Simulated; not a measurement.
# Cl2H2MgO: two geometries relaxed

Aim: relax the geometries before and after the reaction (exchange4), and see whether they are two minima and how far apart in energy. Meant to form: Mg1–O5, H4–Cl2; to break: Mg1–Cl2, H4–O5. The start is a guess near the saddle point, from which both ends are pulled out.

Program: an electronic-structure code. Level of theory: RKS r2SCAN/def2-SVP. These are calculated values, not measurements.

## 1. The starting structure

Bond lengths: Mg1–Cl2 2.838 Å, Mg1–Cl3 2.126 Å, Mg1–O5 2.417 Å, O5–H6 0.957 Å. Angles: Cl2–Mg1–Cl3 135.2°, Cl2–Mg1–O5 67.7°, Cl3–Mg1–O5 146.3°, Mg1–O5–H6 132.3°.

Coordinates:

```xyz
6

Mg   -0.2883   -0.9967   -0.6980
Cl    0.9031   -0.6205    1.8498
Cl   -1.5078   -2.4947   -1.5849
H     0.3908    0.7676    0.9074
O    -0.0748    1.3411   -0.1232
H     0.5771    2.0032   -0.3511
```

## 2. Pulling towards end A

Springs on the bonds that form and break draw the guess towards this end; the thresholds are loose.

input.yaml

```yaml
crystal:
  periodic: [false, false, false]
  atoms:
    - { symbol: Mg, position_ang: [-0.2883, -0.9967, -0.698] }
    - { symbol: Cl, position_ang: [0.9031, -0.6205, 1.8498] }
    - { symbol: Cl, position_ang: [-1.5078, -2.4947, -1.5849] }
    - { symbol: H, position_ang: [0.3908, 0.7676, 0.9074] }
    - { symbol: O, position_ang: [-0.0748, 1.3411, -0.1232] }
    - { symbol: H, position_ang: [0.5771, 2.0032, -0.3511] }
basis:
  gaussian: { orbitals: def2-SVP }
hamiltonian:
  xc: r2scan
relax:
  f_tol: 0.15
  max_steps: 25
  restrain:
    - { distance: [0, 4], at: 3.37, k: 30.0 }
    - { distance: [3, 1], at: 2.63, k: 30.0 }
    - { distance: [0, 1], at: 2.43, k: 30.0 }
    - { distance: [3, 4], at: 0.97, k: 30.0 }
```

Launch:

```console
$ dft run input.yaml --threads 2 --pin off --max-ram 3072MiB --backend cpu --events-out ev --progress --plain --runs-dir out
```

The log of the run (excerpt; [...] marks lines left out):

```text
Warning: RAYON_NUM_THREADS=2 ignored (pool sized by the plan → 2); use --threads N
[...]
Functional definition: r2SCAN
[...]
828 factors; their error is unknown
[...]
mean field -32558.27431858 eV, -1196.4945124170 hartree, gradient 1.7e-5 eV, S^2 0.000000; 0 other end points of the search recorded, 0 dependent functions left out
[...]
reference -32558.27433238 eV, -1196.4945129239 hartree; 28, 28 occupied and 50, 50 virtual orbitals, 828 factors
relax step   1: F+E_penalty+E_count = -32558.27431858 eV  Δ(F+E_penalty+E_count) = +0.000e0 eV  max|allowed force component| = 3.204e0 eV/Å  E_restraint = 28.95549406 eV  max|allowed force component, restraints' pulls added| = 2.582e1 eV/Å  Δτ_max = 0.0000 Å  (27 SCF iters, accepted)
[...]
relax step   6: F+E_penalty+E_count = -32559.00462588 eV  Δ(F+E_penalty+E_count) = -8.407e-3 eV  max|allowed force component| = 1.308e0 eV/Å  E_restraint = 0.03183383 eV  max|allowed force component, restraints' pulls added| = 9.236e-1 eV/Å  Δτ_max = 0.1937 Å  (32 SCF iters, accepted)
[...]
relax step   7: F+E_penalty+E_count = -32559.06688613 eV  Δ(F+E_penalty+E_count) = -6.226e-2 eV  max|allowed force component| = 1.184e0 eV/Å  E_restraint = 0.03804935 eV  max|allowed force component, restraints' pulls added| = 4.925e-2 eV/Å  Δτ_max = 0.1718 Å  (28 SCF iters, accepted)
  distance Mg 0 - O 4 = 3.3547 Å
  distance H 3 - Cl 1 = 2.6287 Å
  distance Mg 0 - Cl 1 = 2.3821 Å
  distance H 3 - O 4 = 0.9717 Å
828 factors; their error is unknown
[...]
mean field -32559.06688613 eV, -1196.5236387372 hartree, gradient 1.5e-5 eV, S^2 0.000000; 1 other end points of the search recorded, 0 dependent functions left out
[...]
reference -32559.06690093 eV, -1196.5236392810 hartree; 28, 28 occupied and 50, 50 virtual orbitals, 828 factors
Total energy: -32559.06690093 eV, -1196.5236392810 hartree
Atom 0 at    -0.328985    -1.609117    -0.233188 Å, force     0.824918     0.800023     1.183752 eV/Å
Atom 1 at     1.006232    -1.016359     1.648309 Å, force    -0.809059    -0.327613    -1.138923 eV/Å
Atom 2 at    -1.513630    -2.560018    -1.815349 Å, force     0.000241    -0.008226    -0.031142 eV/Å
Atom 3 at     0.245301     1.361889     0.826783 Å, force     0.037893    -0.005360     0.025418 eV/Å
Atom 4 at    -0.100348     1.729899    -0.003414 Å, force    -0.023327    -0.429785    -0.034266 eV/Å
Atom 5 at     0.691529     2.093706    -0.423142 Å, force    -0.030666    -0.029038    -0.004838 eV/Å
Dipole moment:     0.294727     0.239735    -0.039105 e Å
```

Run time: 21 s. Hardware: 2 threads of Arm Neoverse V1, shared host; peak memory 0.16 GiB.

The steps of the relaxation:

| step | energy from step 1 (eV) | largest force component (eV/Å) |
| --- | --- | --- |
| 1 | 0.0000 | 3.2035 |
| 2 | -0.1066 | 4.1840 |
| 3 | -0.3934 | 2.8925 |
| 4 | -0.6016 | 2.0046 |
| 5 | -0.7219 | 1.5408 |
| 6 | -0.7303 | 1.3079 |
| 7 | -0.7926 | 1.1838 |

Step 1 is the start. Energies and forces in the table leave out the springs, which the log lists apart; the run stops on the force with the springs' pull added.

After: Bond lengths: Mg1–Cl2 2.382 Å, Mg1–Cl3 2.193 Å, H4–O5 0.972 Å, O5–H6 0.967 Å. Angles: Cl2–Mg1–Cl3 168.6°, H4–O5–H6 102.8°.

Pairs that crossed the distance rule for bonds on the way: came closer H4–O5; moved apart Mg1–O5.

## 3. Relaxing end A

It starts where the restrained run ended.

input.yaml

```yaml
crystal:
  periodic: [false, false, false]
  atoms:
    - { symbol: Mg, position_ang: [-0.328985, -1.609117, -0.233188] }
    - { symbol: Cl, position_ang: [1.006232, -1.016359, 1.648309] }
    - { symbol: Cl, position_ang: [-1.51363, -2.560018, -1.815349] }
    - { symbol: H, position_ang: [0.245301, 1.361889, 0.826783] }
    - { symbol: O, position_ang: [-0.100348, 1.729899, -0.003414] }
    - { symbol: H, position_ang: [0.691529, 2.093706, -0.423142] }
basis:
  gaussian: { orbitals: def2-SVP }
hamiltonian:
  xc: r2scan
relax:
  f_tol: 0.03
  max_steps: 50
```

Launch:

```console
$ dft run input.yaml --threads 2 --pin off --max-ram 3072MiB --backend cpu --events-out ev --progress --plain --runs-dir out
```

The log of the run (excerpt; [...] marks lines left out):

```text
Warning: RAYON_NUM_THREADS=2 ignored (pool sized by the plan → 2); use --threads N
[...]
Functional definition: r2SCAN
[...]
828 factors; their error is unknown
[...]
mean field -32559.06689441 eV, -1196.5236390414 hartree, gradient 2.2e-5 eV, S^2 0.000000; 0 other end points of the search recorded, 0 dependent functions left out
[...]
reference -32559.06690923 eV, -1196.5236395862 hartree; 28, 28 occupied and 50, 50 virtual orbitals, 828 factors
relax step   1: F+E_penalty+E_count = -32559.06689441 eV  Δ(F+E_penalty+E_count) = +0.000e0 eV  max|allowed force component| = 1.184e0 eV/Å  Δτ_max = 0.0000 Å  (26 SCF iters, accepted)
[...]
relax step   5: F+E_penalty+E_count = -32559.98064997 eV  Δ(F+E_penalty+E_count) = -1.495e-1 eV  max|allowed force component| = 8.248e-1 eV/Å  Δτ_max = 0.1948 Å  (28 SCF iters, accepted)
[...]
828 factors; their error is unknown
[...]
mean field -32560.14615633 eV, -1196.5633011853 hartree, gradient 1.0e-5 eV, S^2 0.000000; 1 other end points of the search recorded, 0 dependent functions left out
[...]
reference -32560.14617161 eV, -1196.5633017468 hartree; 28, 28 occupied and 50, 50 virtual orbitals, 828 factors
Total energy: -32560.14617161 eV, -1196.5633017468 hartree
Atom 0 at    -0.110711    -1.036163     0.089289 Å, force    -0.000331     0.002300     0.002105 eV/Å
Atom 1 at     0.872262    -1.418063     2.051257 Å, force    -0.000747     0.000030    -0.002078 eV/Å
Atom 2 at    -1.199999    -1.589281    -1.771857 Å, force     0.002567     0.002408     0.000911 eV/Å
Atom 3 at     0.534549     1.546936     0.559963 Å, force     0.000276    -0.001269    -0.005131 eV/Å
Atom 4 at     0.110128     0.976213    -0.096446 Å, force    -0.013039     0.016580    -0.023192 eV/Å
Atom 5 at    -0.206129     1.520358    -0.832207 Å, force     0.011275    -0.020048     0.027386 eV/Å
Dipole moment:     0.131763     1.237439    -0.114993 e Å
```

Run time: 45 s. Hardware: 2 threads of Arm Neoverse V1, shared host; peak memory 0.17 GiB.

The steps of the relaxation:

| step | energy from step 1 (eV) | largest force component (eV/Å) |
| --- | --- | --- |
| 1 | 0.0000 | 1.1838 |
| 2 | -0.2445 | 0.9978 |
| 3 | -0.4738 | 0.9587 |
| 4 | -0.7643 | 0.6673 |
| 5 | -0.9138 | 0.8248 |
| 6 | -0.9655 | 1.3511 |
| 7 | -1.0321 | 0.2714 |
| 8 | -1.0418 | 0.9850 |
| 9 | -1.0703 | 0.2733 |
| 10 | -1.0710 | 0.0787 |
| 11 | -1.0777 | 0.0257 |
| 12x | -1.0775 | 0.3097 |
| 13 | -1.0785 | 0.0619 |
| 14 | -1.0788 | 0.1081 |
| 15 | -1.0790 | 0.0759 |
| 16 | -1.0793 | 0.0274 |

Step 1 is the start. 1 step was tried and not accepted (marked x).

After: Bond lengths: Mg1–Cl2 2.227 Å, Mg1–Cl3 2.226 Å, Mg1–O5 2.033 Å, H4–O5 0.968 Å, O5–H6 0.968 Å. Angles: Cl2–Mg1–Cl3 155.5°, Cl2–Mg1–O5 101.7°, Cl3–Mg1–O5 102.9°, Mg1–O5–H4 124.7°, Mg1–O5–H6 126.2°, H4–O5–H6 109.1°.

Pairs that crossed the distance rule for bonds on the way: came closer Mg1–O5.

(Part 1 of 2 ends here.)
